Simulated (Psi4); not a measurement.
**SiCl3F (trichlorofluorosilane) at wB97X-V/cc-pVDZ**

What is the vertical singlet–triplet gap of SiCl3F (trichlorofluorosilane) at wB97X-V/cc-pVDZ? 

The results are computed with Psi4 1.11.

**1. The molecule**

SiCl3F has 5 atoms, charge 0, and is taken as a singlet. SMILES: `F[Si](Cl)(Cl)Cl`. Geometry: relaxed at PBE0-D4/def2-TZVP.

Bond lengths: F1–Si2 1.575 Å, Si2–Cl3 2.014 Å, Si2–Cl4 2.014 Å, Si2–Cl5 2.014 Å. Angles: F1–Si2–Cl3 108.4°, F1–Si2–Cl4 108.4°, F1–Si2–Cl5 108.4°, Cl3–Si2–Cl4 110.6°, Cl3–Si2–Cl5 110.6°, Cl4–Si2–Cl5 110.6°.

**2. A single-point energy at wB97X-V/cc-pVDZ**

The input, cl3fsi.py:

```python
import psi4

psi4.set_memory(2200000000)
psi4.set_num_threads(1)
psi4.set_output_file('run.log', False)

molecule = psi4.geometry("""
0 1
F      0.865040    -0.916770     1.050170
Si     0.034630    -0.036690     0.042040
Cl    -1.606480     0.640470     0.993830
Cl    -0.482630    -1.187850    -1.527970
Cl     1.189430     1.500840    -0.558060
symmetry c1
no_reorient
no_com
""")

psi4.set_options({
    'basis': 'cc-pVDZ',
    'puream': True,
    'e_convergence': 1e-09,
    'd_convergence': 1e-08,
    'scf_type': 'pk',
    'dft_radial_points': 99,
    'dft_spherical_points': 590,
})

E = psi4.energy("wb97x-v")
print(f'total energy {E:.8f} hartree = {E * 27.211386:.5f} eV')
```

On the command line:

```console
python cl3fsi.py
```

run.log, cut to the lines that bear on the results:

```text
[...]
  Running in c1 symmetry.
[...]
  Nuclear repulsion =  451.587218960179257
[...]
  Multiplicity = 1
[...]
  Nalpha       = 37
  Nbeta        = 37
[...]
    Number of basis functions: 86
[...]
   @RKS iter   1: -1769.80118458064067   -6.07672e-03   4.66848e-03 ADIIS/DIIS
[...]
   @RKS iter  10: -1769.87071990194477   -1.75078e-11   7.45670e-09 DIIS
[...]
    Orbital Energies [Eh]
    ---------------------
    Doubly Occupied:
       1A   -101.556879     2A   -101.556878     3A   -101.556874
       4A    -66.320937     5A    -24.806487     6A     -9.588393
       7A     -9.588363     8A     -9.588361     9A     -7.341539
      10A     -7.341536    11A     -7.341533    12A     -7.334565
      13A     -7.334564    14A     -7.334561    15A     -7.334500
      16A     -7.334499    17A     -7.334496    18A     -5.548205
      19A     -3.899700    20A     -3.898651    21A     -3.898650
      22A     -1.362308    23A     -1.022702    24A     -0.982632
      25A     -0.982631    26A     -0.698596    27A     -0.607770
      28A     -0.606083    29A     -0.606082    30A     -0.533155
      31A     -0.533154    32A     -0.489408    33A     -0.479508
      34A     -0.479506    35A     -0.453188    36A     -0.453187
[...]
  @RKS Final Energy: -1769.87071990194477
   => Energetics <=
    Nuclear Repulsion Energy =            451.5872189601792570
    One-Electron Energy =               -3346.1759973814105251
    Two-Electron Energy =                1211.9176310354798716
    DFT Exchange-Correlation Energy =     -87.5039984357507876
    Empirical Dispersion Energy =           0.0000000000000000
    VV10 Nonlocal Energy =                  0.3044259195575900
    Total Energy =                      -1769.8707199019447671
[...]
 Multipole Moments:
 ------------------------------------------------------------------------------------
     Multipole            Electronic (a.u.)      Nuclear  (a.u.)        Total (a.u.)
 ------------------------------------------------------------------------------------
 L = 1.  Multiply by 2.5417464519 to convert [e a0] to [Debye]
 Dipole X            :         13.1815367          -13.2741544           -0.0926177
 Dipole Y            :        -13.9694033           14.0675559            0.0981526
 Dipole Z            :         16.0018398          -16.1142805           -0.1124407
 Magnitude           :                                                    0.1756556
[...]
```

Standard output:

```text
total energy -1769.87071990 hartree = -48160.63533 eV
```

Wall time 60 s (1 thread of Intel Xeon 6975P-C (Granite Rapids), shared host); peak memory 1 GiB.

**3. The triplet, same level**

The input, run.py:

```python
import numpy as np
from ase.calculators.psi4 import Psi4
from ase import Atoms

mol = Atoms(['F', 'Si', 'Cl', 'Cl', 'Cl'], positions=[
    [0.865040, -0.916770, 1.050170],
    [0.034630, -0.036690, 0.042040],
    [-1.606480, 0.640470, 0.993830],
    [-0.482630, -1.187850, -1.527970],
    [1.189430, 1.500840, -0.558060],
])
calc = Psi4(atoms=mol, method='wb97x-v', basis='cc-pVDZ', memory='2200MB', num_threads=1, charge=0, multiplicity=3, label='cl3fsi', reference='uks')
calc.psi4.set_options({'puream': True, 'e_convergence': 1e-09, 'd_convergence': 1e-08, 'scf_type': 'pk', 'dft_radial_points': 99, 'dft_spherical_points': 590, 'maxiter': 100})
mol.calc = calc

print(f'energy: {mol.get_potential_energy():.6f} eV')
```

On the command line:

```console
python run.py
```

cl3fsi.dat, cut to the lines that bear on the results:

```text
[...]
  Running in c1 symmetry.
[...]
  Nuclear repulsion =  451.587218960179257
[...]
  Multiplicity = 3
[...]
  Nalpha       = 38
  Nbeta        = 36
[...]
    Number of basis functions: 86
[...]
   @UKS iter   1: -1769.50446135028733    2.90647e-01   4.42482e-03 ADIIS/DIIS
[...]
   @UKS iter  22: -1769.56445889842303    4.70664e-11   6.95895e-09 DIIS
[...]
   @S^2 Observed:                2.009366689E+00
[...]
  @UKS Final Energy: -1769.56445889842303
   => Energetics <=
    Nuclear Repulsion Energy =            451.5872189601792570
    One-Electron Energy =               -3346.6365902087395625
    Two-Electron Energy =                1212.7005715961784063
    DFT Exchange-Correlation Energy =     -87.5196920517874872
    Empirical Dispersion Energy =           0.0000000000000000
    VV10 Nonlocal Energy =                  0.3040328057463486
    Total Energy =                      -1769.5644588984230268
[...]
 Multipole Moments:
 ------------------------------------------------------------------------------------
     Multipole            Electronic (a.u.)      Nuclear  (a.u.)        Total (a.u.)
 ------------------------------------------------------------------------------------
 L = 1.  Multiply by 2.5417464519 to convert [e a0] to [Debye]
 Dipole X            :          0.2191141           -0.3311685           -0.1120544
 Dipole Y            :         -0.2335441            0.3509818            0.1174377
 Dipole Z            :          0.2663624           -0.4020455           -0.1356831
 Magnitude           :                                                    0.2115602
[...]
```

On the terminal:

```text
energy: -48152.301586 eV
```

Wall time 95 s (1 thread of Intel Xeon 6975P-C (Granite Rapids), shared host); peak memory 1.1 GiB.

**4. Outcome**

Level: wB97X-V/cc-pVDZ.

```
                                        quantity           value
                           singlet: total energy  -1769.87072 Eh
                          singlet: dipole moment          0.45 D
                            singlet: HOMO energy       -12.00 eV
                            singlet: LUMO energy         2.13 eV
                          singlet: HOMO–LUMO gap        14.13 eV
                           triplet: total energy  -1769.56446 Eh
                          triplet: dipole moment          0.54 D
     triplet: HOMO energy (highest over α and β)        -3.90 eV
                                   triplet: ⟨S²⟩           2.009
vertical energy of the triplet above the singlet        8.334 eV
```

What this shows: At this shape the triplet lies 8.33 eV (804 kJ/mol) above the singlet.
